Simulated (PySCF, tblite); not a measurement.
# C₄H₄Br₂OSi: geometry, infrared bands and NMR shifts

Aim: predict the infrared bands and NMR shifts of C₄H₄Br₂OSi (`C#C/C(Br)=C\O[SiH2]Br`).

Computed with tblite 0.8.0 and PySCF 2.14.0, with density-fitted response routines of our own, on a single molecule in the gas phase. Atoms count from 0, in the outputs and in this text.

## 1. The molecule as given

12 atoms, charge 0, multiplicity 1; geometry from: force field or distance geometry start.

Bonds of the start (Å): C0–C1 1.21, C1–C2 1.44, C2–Br3 1.92, C2–C4 1.32, C4–O5 1.36, O5–Si6 1.71, Si6–Br7 2.24, C0–H8 1.05, C4–H9 1.09, Si6–H10 1.46, Si6–H11 1.50.

## 2. Optimising the geometry with GFN2-xTB

Job settings and geometry (Å):

```
{"job": {"kind": "relax", "xc": "GFN2-xTB", "basis": "xTB"}, "charge": 0, "multiplicity": 1}
C     -2.330200    -1.044400    -0.166400
C     -1.762300     0.018800    -0.142600
C     -1.055900     1.268100    -0.089100
Br    -1.888400     2.855400    -0.788200
C      0.152200     1.291200     0.442500
O      0.693600     0.132500     0.912000
Si     1.691500    -0.988100     0.098300
Br     3.633100    -0.162500    -0.665000
H     -2.842600    -1.966000    -0.188900
H      0.662700     2.254500     0.463200
H      1.007700    -1.635400    -1.022400
H      2.039600    -2.024700     1.120500
```

Command:

```
OMP_NUM_THREADS=1 python probes_run.py task.json out
```

The driver reads the jobs from task.json and runs them one after another.

Output:

```text
step      E/eV     max force
  0    -668.38568    1.890
  1    -668.49969    1.333
  2    -668.59924    1.038
  3    -668.64515    0.654
  4    -668.66704    2.094
  5    -668.67917    1.457
  6    -668.69722    0.367
  7    -668.70505    0.289
  8    -668.71923    0.595
  9    -668.72472    0.360
 10    -668.72882    0.180
 11    -668.73279    0.303
 12    -668.73706    0.430
 13    -668.74028    0.293
 14    -668.74198    0.093
 15    -668.74281    0.106
 16    -668.74370    0.187
 17    -668.74488    0.193
 18    -668.74602    0.110
 19    -668.74684    0.063
 20    -668.74745    0.083
 21    -668.74813    0.121
 22    -668.74906    0.116
 23    -668.75018    0.088
 24    -668.75138    0.114
 25    -668.75264    0.113
 26    -668.75396    0.105
 27    -668.75518    0.087
 28    -668.75614    0.082
 29    -668.75687    0.069
 30    -668.75752    0.077
 31    -668.75820    0.078
 32    -668.75887    0.070
 33    -668.75944    0.055
 34    -668.75992    0.062
 35    -668.76028    0.054
 36    -668.76052    0.036
 37    -668.76070    0.033
 38    -668.76089    0.049
 39    -668.76115    0.060
 40    -668.76146    0.050
 41    -668.76174    0.042
 42    -668.76200    0.050
 43    -668.76232    0.073
 44    -668.76279    0.098
 45    -668.76330    0.086
 46    -668.76365    0.042
 47    -668.76385    0.035
 48    -668.76401    0.038
 49    -668.76426    0.046
 50    -668.76465    0.052
 51    -668.76509    0.056
 52    -668.76547    0.061
 53    -668.76580    0.059
 54    -668.76611    0.057
 55    -668.76652    0.053
 56    -668.76706    0.057
 57    -668.76775    0.063
 58    -668.76871    0.075
 59    -668.77027    0.095
 60    -668.77229    0.161
 61    -668.77364    0.147
 62    -668.77394    0.196
 63    -668.77481    0.212
 64    -668.77682    0.070
 65    -668.77813    0.096
 66    -668.77802    0.288
 67    -668.78192    0.104
 68    -668.78421    0.076
 69    -668.78865    0.133
 70    -668.79022    0.092
 71    -668.79136    0.084
 72    -668.79266    0.084
 73    -668.79351    0.075
 74    -668.79492    0.075
 75    -668.79589    0.090
 76    -668.79656    0.084
 77    -668.79718    0.079
 78    -668.79805    0.071
 79    -668.79910    0.072
 80    -668.80003    0.074
 81    -668.80077    0.077
 82    -668.80145    0.083
 83    -668.80229    0.083
 84    -668.80350    0.112
 85    -668.80505    0.136
 86    -668.80659    0.156
 87    -668.80839    0.176
 88    -668.81044    0.101
 89    -668.81228    0.101
 90    -668.81329    0.104
 91    -668.81445    0.091
 92    -668.81541    0.125
 93    -668.81642    0.134
 94    -668.81786    0.107
 95    -668.81925    0.079
 96    -668.82003    0.089
 97    -668.82026    0.043
 98    -668.82049    0.033
 99    -668.82083    0.047
100    -668.82108    0.046
101    -668.82141    0.051
102    -668.82187    0.046
103    -668.82258    0.075
104    -668.82334    0.085
105    -668.82388    0.066
106    -668.82412    0.033
107    -668.82426    0.030
108    -668.82439    0.038
109    -668.82457    0.053
110    -668.82487    0.074
111    -668.82572    0.102
112    -668.82781    0.107
113    -668.82975    0.182
114    -668.83532    0.214
115    -668.84368    0.249
116    -668.83904    0.357
117    -668.85084    0.298
118    -668.85352    0.163
119    -668.85593    0.174
120    -668.85830    0.172
121    -668.86124    0.147
122    -668.86471    0.132
123    -668.86589    0.120
124    -668.86683    0.191
125    -668.86770    0.063
126    -668.86817    0.068
127    -668.86861    0.088
128    -668.86891    0.044
129    -668.86919    0.069
130    -668.86939    0.029
131    -668.86949    0.027
132    -668.86954    0.023
133    -668.86958    0.014
134    -668.86962    0.012
135    -668.86964    0.011
136    -668.86965    0.007
```

Along the way: (not every step is listed)

| step | energy from step 0 (eV) | largest force (eV/Å) |
| --- | --- | --- |
| 0 | 0.0000 | 1.8898 |
| 1 | -0.1140 | 1.3328 |
| 2 | -0.2136 | 1.0379 |
| 3 | -0.2595 | 0.6541 |
| 4 | -0.2814 | 2.0941 |
| 5 | -0.2935 | 1.4565 |
| 6 | -0.3115 | 0.3675 |
| 7 | -0.3194 | 0.2894 |
| 8 | -0.3336 | 0.5955 |
| 20 | -0.3618 | 0.0832 |
| 32 | -0.3732 | 0.0697 |
| 44 | -0.3771 | 0.0985 |
| 56 | -0.3814 | 0.0573 |
| 68 | -0.3985 | 0.0756 |
| 80 | -0.4144 | 0.0738 |
| 92 | -0.4297 | 0.1249 |
| 104 | -0.4377 | 0.0845 |
| 116 | -0.4534 | 0.3571 |
| 128 | -0.4832 | 0.0437 |
| 131 | -0.4838 | 0.0266 |
| 132 | -0.4839 | 0.0230 |
| 133 | -0.4839 | 0.0145 |
| 134 | -0.4839 | 0.0117 |
| 135 | -0.4840 | 0.0106 |
| 136 | -0.4840 | 0.0072 |

Distances of close pairs at the start and the end, largest changes first:

| bond | before (Å) | after (Å) | change (Å) |
| --- | --- | --- | --- |
| O5–Si6 | 1.707 | 1.625 | -0.082 |
| Si6–Br7 | 2.244 | 2.189 | -0.055 |
| Si6–H11 | 1.497 | 1.450 | -0.046 |
| C1–C2 | 1.436 | 1.403 | -0.033 |
| C4–O5 | 1.362 | 1.331 | -0.031 |
| C2–C4 | 1.320 | 1.337 | +0.017 |
| Si6–H10 | 1.464 | 1.450 | -0.013 |
| C4–H9 | 1.090 | 1.083 | -0.007 |

The final coordinates are the input of the step that follows.

## 3. Infrared spectrum with GFN2-xTB

Job settings and geometry (Å):

```
{"job": {"kind": "ir", "xc": "GFN2-xTB", "basis": "xTB"}, "charge": 0, "multiplicity": 1}
C     -2.073856    -1.163919    -0.136240
C     -1.534928    -0.093929    -0.032434
C     -0.992120     1.194045     0.089865
Br    -2.269985     2.619312     0.200649
C      0.306061     1.511017     0.133478
O      1.322329     0.653332     0.070836
Si     1.484013    -0.957686    -0.063733
Br     3.668488    -1.097058    -0.048858
H     -2.520605    -2.108779    -0.227492
H      0.626011     2.541308     0.228096
H      1.008742    -1.445546    -1.344182
H      0.977048    -1.652783     1.103989
```

Output:

```text
mode    cm-1     km/mol
  1      41.7      2.75
  2      56.1      8.31
  3      71.5      8.15
  4     109.0      2.83
  5     127.4      0.76
  6     194.5      1.04
  7     207.7      0.00
  8     280.3      3.75
  9     375.4      7.07
 10     408.1      0.70
 11     470.6     22.33
 12     474.5      1.16
 13     533.8    134.41
 14     620.1      3.02
 15     642.5     26.61
 16     647.3     19.71
 17     742.7     38.84
 18     754.6     42.34
 19     765.1    631.36
 20     779.6    230.83
 21     827.7      3.64
 22     990.1     90.81
 23    1244.8    405.05
 24    1303.0      4.02
 25    1642.7    116.72
 26    2234.1      5.67
 27    2359.8    264.52
 28    2382.2     83.45
 29    3054.7     28.42
 30    3395.5     18.03
```

Which atoms move in the most intense modes:

| cm⁻¹ | km/mol | atoms |
| --- | --- | --- |
| 534 | 134.4 | H10 39 %, H11 39 %, Si6 15 % |
| 765 | 631.4 | H10 31 %, H11 31 %, Si6 20 %, C4 11 % |
| 780 | 230.8 | H10 47 %, H11 47 % |
| 990 | 90.8 | C2 56 %, C0 14 % |
| 1245 | 405.1 | O5 51 %, C4 28 %, C2 11 % |
| 1643 | 116.7 | C4 50 %, C2 46 % |
| 2360 | 264.5 | H11 50 %, H10 46 % |
| 2382 | 83.5 | H10 51 %, H11 47 % |

## 4. Shielding tensors: PBE0/pcSseg-1

Same as in step 3 but for these lines:

```diff
@@ -1,2 +1,2 @@
-{"job": {"kind": "ir", "xc": "GFN2-xTB", "basis": "xTB"}, "charge": 0, "multiplicity": 1}
+{"job": {"kind": "nmr", "xc": "PBE0", "basis": "pcSseg-1"}, "charge": 0, "multiplicity": 1}
 C     -2.073856    -1.163919    -0.136240
```

Level: GIAO PBE0/pcSseg-1 NMR shielding, non-relativistic, gas phase.

Output:

```text
coarse grid: 56864 points
cycle   1  E = -5666.1712014934  dE = -1.101e+00  |g| = 1.146e+00  |ddm| = 4.016e+00
cycle   2  E = -5666.0757352682  dE =  9.547e-02  |g| = 1.081e+00  |ddm| = 1.428e+00
cycle   3  E = -5666.2257732930  dE = -1.500e-01  |g| = 4.544e-01  |ddm| = 1.188e+00
cycle   4  E = -5666.2622747159  dE = -3.650e-02  |g| = 1.206e-01  |ddm| = 4.296e-01
cycle   5  E = -5666.2650105417  dE = -2.736e-03  |g| = 5.125e-02  |ddm| = 1.365e-01
cycle   6  E = -5666.2655649565  dE = -5.544e-04  |g| = 1.422e-02  |ddm| = 4.618e-02
cycle   7  E = -5666.2656134696  dE = -4.851e-05  |g| = 5.160e-03  |ddm| = 1.701e-02
cycle   8  E = -5666.2656199757  dE = -6.506e-06  |g| = 9.913e-04  |ddm| = 5.021e-03
final grid: 115608 points
cycle   9  E = -5666.2655909730  dE =  7.370e-08  |g| = 1.207e-03  |ddm| = 2.812e-03
cycle  10  E = -5666.2655906417  dE =  3.313e-07  |g| = 1.686e-03  |ddm| = 2.527e-03
cycle  11  E = -5666.2655912710  dE = -6.293e-07  |g| = 3.413e-04  |ddm| = 1.526e-03
cycle  12  E = -5666.2655913030  dE = -3.195e-08  |g| = 4.476e-05  |ddm| = 3.154e-04
cycle  13  E = -5666.2655913034  dE = -4.320e-10  |g| = 1.122e-05  |ddm| = 4.921e-05
converged SCF energy = -5666.2655913034

GIAO shielding tensors (ppm)
atom      isotropic    diamagn.    paramagn.     s11        s22        s33       span
  0 C       87.648     257.616    -169.968     21.971     52.753    188.221    166.250
  1 C      105.081     251.899    -146.819      6.377      7.769    301.097    294.720
  2 C       81.832     250.902    -169.070      9.346    112.612    123.537    114.191
  3 Br    1993.244    3119.429   -1126.185   1398.916   1603.541   2977.275   1578.359
  4 C       27.756     243.455    -215.698    -76.845     65.695     94.419    171.263
  5 O      198.819     393.849    -195.031    119.784    203.984    272.689    152.905
  6 Si     362.449     876.904    -514.455    324.388    371.320    391.638     67.250
  7 Br    2600.050    3123.950    -523.900   2221.100   2758.809   2820.241    599.141
  8 H       28.400      33.007      -4.607     24.366     25.344     35.491     11.125
  9 H       24.704      27.599      -2.895     19.400     24.206     30.507     11.107
 10 H       25.476      28.675      -3.198     19.736     26.083     30.610     10.873
 11 H       25.482      28.667      -3.185     19.758     26.086     30.603     10.846
```

Wall time 60 s (1 thread of Arm Neoverse V1, shared host); peak memory 0.88 GiB.

The references, computed at this level on geometries of the same kind, shield at (ppm): ¹H TMS 31.72, ¹³C TMS 186.9, ²⁹Si TMS 349.2, ¹⁷O H2O 336.1, ⁷⁹Br HBr 2622. Their shielding less the atom's gives the shift. The references are single molecules in the gas phase, so shifts against H2O, NH3, PH3, H3PO4 or CFCl3 are not on the usual liquid scales and can be off by tens of ppm. Atoms listed in one row are averaged.

| atoms | environment | σ (ppm) | δ (ppm) | δ scaled to CDCl3 |
| --- | --- | --- | --- | --- |
| C4 | alkene carbon bearing oxygen | 27.8 | 159.2 | 153.4 |
| C2 | β carbon of an enol-ether or enamine type C=C | 81.8 | 105.1 | 85.8 |
| C0 | terminal alkyne carbon | 87.6 | 99.3 | 95.0 |
| C1 | alkyne carbon | 105.1 | 81.8 | 78.0 |
| H9 | hydrogen on an alkene carbon bearing oxygen | 24.70 | 7.01 | 6.72 |
| H10, H11 | hydrogen on a silicon bonded to Br, O | 25.48 | 6.24 | – |
| H8 | hydrogen on a terminal alkyne carbon | 28.40 | 3.32 | 3.23 |
| Br3 | bromine bonded to C | 1993 | 629 | – |
| Br7 | bromine bonded to Si | 2600 | 22 | – |
| O5 | oxygen bonded to C, Si | 198.8 | 137.3 | – |
| Si6 | silicon bonded to Br, O, 2 H | 362.4 | -13.3 | – |

The scaled column applies a straight-line fit of computed shieldings to shifts measured in CDCl3, with any fitted terms for Cl, Br or S neighbours (root-mean-square error 0.16 ppm for H, 1.9 ppm for C).

The run also stored atomic charges by several schemes (e):

| atoms | Mulliken | IAO | Hirshfeld | ESP fit |
| --- | --- | --- | --- | --- |
| C0 | -0.24 | -0.20 | -0.07 | -0.63 |
| C1 | 0.43 | -0.04 | -0.05 | 0.53 |
| C2 | -0.49 | -0.16 | -0.03 | -0.69 |
| Br3 | -0.07 | 0.02 | -0.01 | 0.03 |
| C4 | 0.40 | 0.10 | 0.05 | 0.58 |
| O5 | -0.57 | -0.56 | -0.18 | -0.36 |
| Si6 | 0.86 | 0.96 | 0.38 | 0.22 |
| Br7 | -0.35 | -0.25 | -0.11 | -0.12 |

Mayer bond orders: C0–C1 2.35, C1–C2 0.86, C2–Br3 1.15, C2–C4 1.71, C4–O5 1.00, O5–Si6 0.89, Si6–Br7 0.98.

## 5. Outcome

| quantity | value |
| --- | --- |
| strongest single infrared mode (GFN2-xTB) | 765 cm⁻¹, 631 km/mol |
| zero-point energy (GFN2-xTB) | 39.7 kcal/mol |
| ¹³C shifts against TMS (PBE0/pcSseg-1) | 159.2, 105.1, 99.3, 81.8 ppm |
| ¹H shifts against TMS (PBE0/pcSseg-1, means over atoms taken as alike) | 7.01, 6.24, 3.32 ppm |
| ⁷⁹Br shifts against HBr (PBE0/pcSseg-1) | 629, 22 ppm |
| ¹⁷O shifts against H2O (PBE0/pcSseg-1) | 137.3 ppm |
| ²⁹Si shifts against TMS (PBE0/pcSseg-1) | -13.3 ppm |

What this shows: Over 136 steps the energy fell by 0.484 eV; of the close pairs, O5–Si6 changed most, 1.707 to 1.625 Å. No mode is imaginary among the 30: a minimum at this level. The strongest single mode, at 765 cm⁻¹, is carried by H10, H11, Si6, C4. GFN2-xTB is a fitted tight-binding method: band positions and strengths are rough. Its intensities can rank the bands wrongly. C2 stands next to heavy halogen, whose spin-orbit shielding this run leaves out, so the computed shift lies too far downfield, most of all for carbon beside Br or I. C4 (alkene carbon bearing oxygen) lies farthest downfield among carbon, at 159.2 ppm; an sp2 carbon further deshielded by the attached heteroatom. H9 (hydrogen on an alkene carbon bearing oxygen) lies farthest downfield among hydrogen, at 7.01 ppm; olefinic region. At PBE0/pcSseg-1: Shielding is most anisotropic at Br3 (span 1578 ppm, paramagnetic term -1126 ppm). Spin-orbit coupling is left out, which matters for shieldings and couplings at and beside the heavy atoms.
